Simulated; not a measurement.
# CO on a two-dimensional sheet of InP of the honeycomb type: a probe moved over the surface at fixed height, part 4 of 4

A grid of calculations on CO on a two-dimensional sheet of InP of the honeycomb type (8 atoms of substrate and one adsorbate in a 2 × 2 cell), to see where the energy is lowest and how it rises around there.

DFT PBE+D3(BJ), scalar-relativistic, plane waves, PAW. Earlier steps stand in the parts before.

## Step 9: Grid point (1/6, 4/6) of the map's two axes

Contents of input.yaml:

```yaml
crystal:
  lattice:
    - [8.4055714446, 0.0, 0.0]
    - [-4.2027857223, 7.2794384044, 0.0]
    - [0.0, 0.0, 19.6542337756]
  atoms:
    - { symbol: In, position: [0.1666666667, 0.3333333333, 0.2291737153] }
    - { symbol: In, position: [0.1666666667, 0.8333333333, 0.2291737153] }
    - { symbol: In, position: [0.6666666667, 0.3333333333, 0.2291737153] }
    - { symbol: In, position: [0.6666666667, 0.8333333333, 0.2291737153] }
    - { symbol: P, position: [0.3333333333, 0.1666666667, 0.203518491] }
    - { symbol: P, position: [0.3333333333, 0.6666666667, 0.203518491] }
    - { symbol: P, position: [0.8333333333, 0.1666666667, 0.203518491] }
    - { symbol: P, position: [0.8333333333, 0.6666666667, 0.203518491] }
    - { symbol: O, position: [0.25, 0.6666666667, 0.4021644327] }
    - { symbol: C, position: [0.25, 0.6666666667, 0.4606759988] }
basis:
  ecutwfc: 420
kpoints:
  mp_grid: { grid: [6, 6, 1] }
hamiltonian:
  xc: pbe
  pseudopotentials: { kind: paw, paw: { folder: soft_1 } }
  dispersion: d3bj
scf:
  occupations: { method: gaussian, width: 0.05 }
output:
  forces: true
  eigenvalues: true
efield:
  axis: 3
  dipole_correction: true
  ramp_width: 0.04
```

Run with:

```
dft run input.yaml --threads 1 --pin off --max-ram 3072MiB --backend cpu --events-out ev --progress --plain --runs-dir out
```

The program printed:

```text
Warning: RAYON_NUM_THREADS=1 ignored (pool sized by the plan → 1); use --threads N
Engine: dft, x86_64-unknown-linux-gnu
Pseudopotentials: kind: paw
Pseudopotential: In, paw, valence charge 13, recommended cutoff 420 eV (normal), <dir>
Pseudopotential: P, paw, valence charge 5, recommended cutoff 420 eV (normal), <dir>
Pseudopotential: O, paw, valence charge 6, recommended cutoff 420 eV (normal), <dir>
Pseudopotential: C, paw, valence charge 4, recommended cutoff 420 eV (normal), <dir>
Functional definition: PBE
  parameter kappa = 0.804
  parameter beta = 0.06672455060314922
  exchange = pbe_x(kappa = kappa, mu = beta*pi^2/3)
  correlation = pbe_c(beta = beta)
Crystal: 10 atoms, lattice volume = 1202.600 Å³
Basis set: ecut = 420 eV, 23495 PW (Γ), exchange–correlation on 120×120×270 points (8 copies of the dense FFT grid, shifted against one another)
Bands: 51, of which v1, the nominal top of the filled ones, is band 41 counted from 1 (40 counted from 0)
Symmetry: 1 space group operations
Space group: P1 (ITA 1), of the structure as read, at distance tolerance 1.1e-4 Å
k-points: 20 of 36 (time reversal used)
Non-local potential: In, projectors of the file, l = 0: 2, l = 1: 2, l = 2: 2, l = 3: 1
Non-local potential: P, projectors of the file, l = 0: 2, l = 1: 2, l = 2: 1
Non-local potential: O, projectors of the file, l = 0: 2, l = 1: 2, l = 2: 1
Non-local potential: C, projectors of the file, l = 0: 2, l = 1: 2, l = 2: 1
PAW form: soft (Blöchl's): semilocal exchange-correlation on the pseudo side does not see the compensation charge
PAW one-centre angular grid: In, 590 points (default); XC on 64 Gauss nodes
PAW one-centre angular grid: P, 110 points (default); XC on 64 Gauss nodes
PAW one-centre angular grid: O, 110 points (default); XC on 64 Gauss nodes
PAW one-centre angular grid: C, 110 points (default); XC on 64 Gauss nodes
Initial wavefunctions: pseudopotential atomic-orbital guess
Functional: x = pbe(κ = 0.804, μ = 0.2195149727645171), c = pbe(β = 0.06672455060314922)
SCF iter   1: F=—  HF=-26233.905314 eV  |F-HF|=—  |Δ(HF+E_count)|=         —  Δρ=2.50e-2  dr2=1.23e1  ethr=3.10e-3  p=-0.000 e·Å  D=-3.61e-7 V/Å  ΔV_dip=0.00 eV  dr2_dipole=3.63e-1  V_vac-E_F(+/−)=6.12/6.12 eV  ⟨swp⟩=9.7  Hψ=4936  notcnv=0
efield: sawtooth ramp at fractional position 0.8121 (placed from the atoms, in the widest stretch of the axis that holds none; the zero of the levels goes with the place), width 0.0400; the density the first Hamiltonian is built on has a dipole p = -0.000 e·Å; the dipole correction subtracts the counter field D = -3.61e-7 V/Å, which shifts the + side's vacuum level by +0.00 eV against the − side's; the planar-averaged density in the ramp window peaks in size at 5.8e-7 e/Å³
preconditioner: auto → Resta (q_TF=auto, 1.744 Å⁻¹)  ε∞=1.6  [insulator: Δε(μ)=1.591 eV  Ē_g=12.005 eV  σ=0.050 eV  W_gap=1.00  n_scr=100 (ndim 8)  ℏωp=9.6 eV  f_vac=0.687  D(μ)=0.00/eV (n_scr^D=0)  ε∞_Penn≈1.6  vacuum switching on, ρ_ref=1.0e-2 e/Å³]
SCF iter   2: F=—  HF=-26231.185339 eV  |F-HF|=—  |Δ(HF+E_count)|=    2.72e0  Δρ=1.34e-2  dr2=3.13e0  ethr=3.10e-3  p=0.749 e·Å  D=1.13e-1 V/Å  ΔV_dip=-2.21 eV  dr2_dipole=3.88e-1  V_vac-E_F(+/−)=3.62/5.84 eV  ⟨swp⟩=4.2  Hψ=2502  notcnv=0  defer=74
SCF iter   3: F=—  HF=-26230.620837 eV  |F-HF|=—  |Δ(HF+E_count)|=   5.65e-1  Δρ=6.53e-3  dr2=5.58e-1  ethr=3.10e-3  p=0.171 e·Å  D=2.58e-2 V/Å  ΔV_dip=-0.51 eV  dr2_dipole=3.66e-2  V_vac-E_F(+/−)=4.71/5.22 eV  ⟨swp⟩=3.0  Hψ=2293  notcnv=0  defer=53
SCF iter   4: F=—  HF=-26230.533880 eV  |F-HF|=—  |Δ(HF+E_count)|=   8.70e-2  Δρ=2.73e-3  dr2=8.12e-2  ethr=6.81e-4  p=0.299 e·Å  D=4.50e-2 V/Å  ΔV_dip=-0.88 eV  dr2_dipole=9.62e-4  V_vac-E_F(+/−)=4.32/5.20 eV  ⟨swp⟩=3.0  Hψ=2220  notcnv=0  defer=56
SCF iter   5: F=—  HF=-26230.527414 eV  |F-HF|=—  |Δ(HF+E_count)|=   6.47e-3  Δρ=1.37e-3  dr2=2.78e-2  ethr=9.90e-5  p=0.334 e·Å  D=5.03e-2 V/Å  ΔV_dip=-0.99 eV  dr2_dipole=3.85e-4  V_vac-E_F(+/−)=4.17/5.16 eV  ⟨swp⟩=2.4  Hψ=1964  notcnv=0  defer=62
SCF iter   6: F=—  HF=-26230.522904 eV  |F-HF|=—  |Δ(HF+E_count)|=   4.51e-3  Δρ=1.86e-4  dr2=3.75e-4  ethr=3.39e-5  p=0.323 e·Å  D=4.86e-2 V/Å  ΔV_dip=-0.95 eV  dr2_dipole=4.18e-8  V_vac-E_F(+/−)=4.15/5.11 eV  ⟨swp⟩=2.0  Hψ=2063  notcnv=0  defer=62
SCF iter   7: F=—  HF=-26230.523180 eV  |F-HF|=—  |Δ(HF+E_count)|=   2.76e-4  Δρ=7.46e-5  dr2=5.56e-5  ethr=4.58e-7  p=0.323 e·Å  D=4.86e-2 V/Å  ΔV_dip=-0.96 eV  dr2_dipole=3.27e-7  V_vac-E_F(+/−)=4.15/5.10 eV  ⟨swp⟩=2.0  Hψ=1333  notcnv=0  defer=62
SCF iter   8: F=—  HF=-26230.523143 eV  |F-HF|=—  |Δ(HF+E_count)|=   3.64e-5  Δρ=1.71e-5  dr2=7.72e-6  ethr=6.78e-8  p=0.323 e·Å  D=4.85e-2 V/Å  ΔV_dip=-0.95 eV  dr2_dipole=2.26e-7  V_vac-E_F(+/−)=4.15/5.10 eV  ⟨swp⟩=2.0  Hψ=1349  notcnv=0  defer=62
SCF iter   9: F=—  HF=-26230.523143 eV  |F-HF|=—  |Δ(HF+E_count)|=   2.60e-7  Δρ=7.40e-6  dr2=1.62e-6  ethr=9.41e-9  p=0.323 e·Å  D=4.86e-2 V/Å  ΔV_dip=-0.95 eV  dr2_dipole=4.39e-8  V_vac-E_F(+/−)=4.15/5.10 eV  ⟨swp⟩=2.1  Hψ=1425  notcnv=0  defer=62
SCF iter  10: F=-26230.523143 eV  HF=-26230.523143 eV  |F-HF|=3.58e-8  |Δ(HF+E_count)|=   2.94e-7  Δρ=2.74e-6  dr2=7.84e-8  ethr=1.22e-10  p=0.323 e·Å  D=4.86e-2 V/Å  ΔV_dip=-0.96 eV  dr2_dipole=2.79e-9  V_vac-E_F(+/−)=4.15/5.10 eV  ⟨swp⟩=17.4  Hψ=6499  notcnv=0
SCF 1 converged in 10 iterations: F = -26230.523143 eV  dr2 = 7.84e-8
SCF converged after 10 iterations
Free energy (F): -26230.523143 eV
Harris-Foulkes:  -26230.523143 eV  (|F-HF|=3.58e-8)
Internal energy: -26230.523143 eV  (E = F + TS)
E sigma→0 (E₀):  -26230.523143 eV
Fermi energy:    -2.326871 eV
Dipole field:    D = 0.048629 V/Å  (p = 0.323185 e·Å, saw-weighted, corrected)
Work function:   Φ+ = 4.1449 eV   Φ− = 5.1006 eV
Levels:          The Fermi level and band energies are counted from a zero that moves with the ramp; work functions are not
--- Per-component energies (eV) ---
  E_band       = -1024.047107
  E_kinetic    = 1382.420089
  E_local      = -27144.436686  (includes V_loc(G=0)·N_el)
  E_nonlocal   = 1516.846834
  E_hartree    = 12569.347255
  E_xc         = -970.799895
  E_vxc        = -735.149028  (∫ρ·V_xc dr)
  E_paw        = -19331.588059  (= ΣΔE_a)
  E_vpaw       = -1189.113596  (= ΣTr[D̂ρ^β])
  E_aug_tail   = 0.001363  (compensation charges beyond the density's cutoff)
  E_efield     = 0.007858  (sawtooth field / dipole correction)
  E_vefield    = 6.695383  (∫n·V_field dr)
  E_ewald      = 5748.792332
  E_disp       = -1.114235  (pairwise vdW)
  E_smearing   = -0.000000  (= −TS)
  E_closure    = -0.000000  (closes the sum)
  Σ components = -26230.523143   (vs F -26230.523143, Δ=0.00e0)
--- Forces (eV/Å), atoms counted from 1 ---
  atom   1  In    -0.00125907     0.02398957    -0.00171292
  atom   2  In     0.01641181    -0.01069928    -0.00421583
  atom   3  In     0.00168756     0.00089431    -0.00067491
  atom   4  In    -0.02250419    -0.01309676    -0.00330498
  atom   5  P     -0.00059391    -0.00158988     0.00831613
  atom   6  P      0.01531865    -0.00010320    -0.04065388
  atom   7  P      0.00156589     0.00084032     0.00807496
  atom   8  P      0.00239965     0.00109124     0.00845723
  atom   9  O     -0.01944255    -0.00109030     1.56639997
  atom  10  C      0.00641653    -0.00023621    -1.54081953
  max |Σ_I F_I| component: 1.34e-4 eV/Å
--- Band table (eV; the first three rows and the last of 20) ---
  k-point 0: bands = ["-27.3303", "-16.9894", "-16.9891", "-16.9872", "-16.9785", "-16.8552", "-16.8551", "-16.8442", "-16.8415", "-16.8406", "-16.8135", "-16.8128", "-16.8112", "-16.7687", "-16.7684", "-16.7659", "-16.7490", "-16.7488", "-16.7166", "-16.7158", "-16.7140", "-12.9877", "-12.4401", "-11.6916", "-11.6912", "-11.6711", "-9.9696", "-9.9624", "-8.0539", "-8.0466", "-8.0464", "-7.3740", "-4.8640", "-4.3830", "-4.3778", "-4.3775", "-3.2625", "-3.2620", "-3.2302", "-3.0728", "-3.0726", "-1.7589", "-0.9112", "-0.8901", "-0.8868", "-0.5110", "-0.4844", "-0.0828", "-0.0651", "-0.0605", "0.6065"]
  k-point 1: bands = ["-27.3303", "-16.9862", "-16.9846", "-16.9830", "-16.9763", "-16.8566", "-16.8512", "-16.8463", "-16.8434", "-16.8425", "-16.8150", "-16.8143", "-16.8126", "-16.7679", "-16.7676", "-16.7650", "-16.7504", "-16.7478", "-16.7197", "-16.7189", "-16.7171", "-12.9287", "-12.4402", "-11.8232", "-11.6987", "-11.6846", "-9.9696", "-9.9624", "-7.9749", "-7.9698", "-7.7854", "-7.3737", "-4.8782", "-4.6347", "-4.6314", "-4.3115", "-3.6741", "-3.4025", "-3.2428", "-3.2209", "-3.1915", "-1.2059", "-0.7988", "-0.7688", "-0.7624", "-0.5054", "-0.4650", "0.0415", "0.2380", "0.2464", "0.6842"]
  k-point 2: bands = ["-27.3303", "-16.9796", "-16.9747", "-16.9742", "-16.9710", "-16.8587", "-16.8519", "-16.8488", "-16.8479", "-16.8409", "-16.8195", "-16.8168", "-16.8150", "-16.7661", "-16.7652", "-16.7627", "-16.7543", "-16.7444", "-16.7279", "-16.7252", "-16.7232", "-12.7560", "-12.4411", "-12.1349", "-11.7128", "-11.6993", "-9.9695", "-9.9624", "-7.8012", "-7.7964", "-7.3735", "-7.1042", "-5.2671", "-5.0848", "-5.0816", "-4.1913", "-4.1165", "-3.7293", "-3.4823", "-3.2341", "-3.2129", "-0.6553", "-0.5993", "-0.5963", "-0.5487", "-0.4921", "-0.4134", "0.3365", "0.7938", "1.0930", "1.0980"]
  k-point 19: bands = ["-27.3303", "-16.9754", "-16.9725", "-16.9689", "-16.9661", "-16.8581", "-16.8557", "-16.8533", "-16.8511", "-16.8314", "-16.8265", "-16.8182", "-16.8155", "-16.7654", "-16.7628", "-16.7606", "-16.7574", "-16.7398", "-16.7351", "-16.7293", "-16.7258", "-12.5106", "-12.4810", "-12.4038", "-11.7197", "-11.7057", "-9.9696", "-9.9624", "-7.7004", "-7.6950", "-7.3736", "-6.1937", "-6.1908", "-5.3006", "-5.2974", "-4.0655", "-4.0416", "-3.8270", "-3.8170", "-3.2364", "-3.2125", "-0.6101", "-0.5612", "-0.4519", "-0.4393", "-0.4030", "-0.3852", "0.6292", "0.6845", "1.8892", "1.8908"]
```

Wall time 1.8 min (1 thread of AMD EPYC 7R13 (Zen 3), shared host); peak memory 1.5 GiB.

Read from this run: gap on the mesh 1.14 eV; ionisation potential 4.71 eV (top face), 5.67 eV (bottom face); electron affinity 3.58 eV (top face), 4.53 eV (bottom face); dipole along +c 0.323 e·Å per cell.

## Step 10: Point (3/6, 2/6) of the map's two axes

Changes to input.yaml since step 9:

```diff
@@ -14,4 +14,4 @@
     - { symbol: P, position: [0.8333333333, 0.6666666667, 0.203518491] }
-    - { symbol: O, position: [0.25, 0.6666666667, 0.4021644327] }
-    - { symbol: C, position: [0.25, 0.6666666667, 0.4606759988] }
+    - { symbol: O, position: [0.4166666667, 0.5, 0.4021644327] }
+    - { symbol: C, position: [0.4166666667, 0.5, 0.4606759988] }
 basis:
```

Run with:

```
dft run input.yaml --threads 1 --pin off --max-ram 3072MiB --backend cpu --events-out ev --progress --plain --runs-dir out
```

The program printed (excerpt; [...] marks lines left out):

```text
[...]
SCF converged after 11 iterations
Free energy (F): -26230.540588 eV
[...]
E sigma→0 (E₀):  -26230.540588 eV
Fermi energy:    -2.331767 eV
Dipole field:    D = 0.048129 V/Å  (p = 0.319868 e·Å, saw-weighted, corrected)
Work function:   Φ+ = 4.1532 eV   Φ− = 5.0991 eV
Levels:          The Fermi level and band energies are counted from a zero that moves with the ramp; work functions are not
[...]
  atom   2  In     0.01114849    -0.00208742    -0.00477392
  atom   3  In    -0.00986037     0.00188661     0.00378962
  atom   4  In    -0.00923030    -0.01251667     0.00427618
  atom   5  P     -0.00009275    -0.00167811     0.00441394
  atom   6  P     -0.00808640     0.00689304    -0.00619256
  atom   7  P      0.00050402     0.00002347     0.00687128
  atom   8  P     -0.00195515    -0.00029640     0.00727921
[...]
--- Band table (eV; the first three rows and the last of 20) ---
[...]
```

It took 1.9 min on 1 thread of AMD EPYC 7R13 (Zen 3), shared host; peak memory 1.5 GiB.

From the log: gap on the mesh 1.14 eV; ionisation potential 4.73 eV (top face), 5.67 eV (bottom face); electron affinity 3.58 eV (top face), 4.53 eV (bottom face); dipole along +c 0.320 e·Å per cell.

## Step 11: All points together

10 points were computed, 26 more follow by symmetry. Energies in meV, from the lowest computed point:

| position of O9 along the second surface vector, from above In1 ↓, position of O9 along the first surface vector, from above In1 → | 0/6 | 1/6 | 2/6 | 3/6 | 4/6 | 5/6 |
| --- | --- | --- | --- | --- | --- | --- |
| 5/6 | 7.6 | 14.5 | 20.9 | 20.9 | 14.5 | 7.6 |
| 4/6 | 10.7 | 20.9 | 25.9 | 20.9 | 10.7 | 5.5 |
| 3/6 | 12.1 | 20.9 | 20.9 | 12.1 | 3.5 | 3.5 |
| 2/6 | 10.7 | 14.5 | 10.7 | 3.5 | 0.0 | 3.5 |
| 1/6 | 7.6 | 7.6 | 5.5 | 3.5 | 3.5 | 5.5 |
| 0/6 | 6.0 | 7.6 | 10.7 | 12.1 | 10.7 | 7.6 |

The dipole moment (e·Å) at each point:

| position of O9 along the second surface vector, from above In1 ↓, position of O9 along the first surface vector, from above In1 → | 0/6 | 1/6 | 2/6 | 3/6 | 4/6 | 5/6 |
| --- | --- | --- | --- | --- | --- | --- |
| 5/6 | 0.337 | 0.330 | 0.323 | 0.323 | 0.330 | 0.337 |
| 4/6 | 0.327 | 0.323 | 0.322 | 0.323 | 0.327 | 0.328 |
| 3/6 | 0.321 | 0.323 | 0.323 | 0.321 | 0.320 | 0.320 |
| 2/6 | 0.327 | 0.330 | 0.327 | 0.320 | 0.317 | 0.320 |
| 1/6 | 0.337 | 0.337 | 0.328 | 0.320 | 0.320 | 0.328 |
| 0/6 | 0.343 | 0.337 | 0.327 | 0.321 | 0.327 | 0.337 |

Energy (meV) at eleven even steps along the easiest path on the interpolated surface, from (4/6, 2/6) of the map's two axes: 0.0, 2.7, 6.2, 6.5, 6.4, 6.5, 6.3, 5.1, 3.1, 1.1, 0.0.

## Step 12: Summary of results

The summary covers parts 1 to 4.

| quantity | value |
| --- | --- |
| lowest point | a sixfold hollow (In–In–In–P–P–P), (4/6, 2/6) of the map's two axes |
| highest computed point | (2/6, 4/6) of the map's two axes, 25.9 meV above the lowest |
| dipole moment (e·Å) | 0.317 at (4/6, 2/6) of the map's two axes to 0.343 at (0/6, 0/6) of the map's two axes; 0.317 at the lowest point |
| time for all points | 13 min on 1 thread, shared host |

**Reading.** The lowest computed point is at a sixfold hollow (In–In–In–P–P–P), (4/6, 2/6) of the map's two axes. The highest computed point, the top site over a surface P atom, (2/6, 4/6) of the map's two axes, lies 25.9 meV above the lowest. On the interpolated surface the easiest way out of the lowest well to its copy in the next cell or period passes a barrier of about 6.6 meV. The host is rigid and the atom is kept to this plane, so wells and barriers of the map are not those of diffusion.
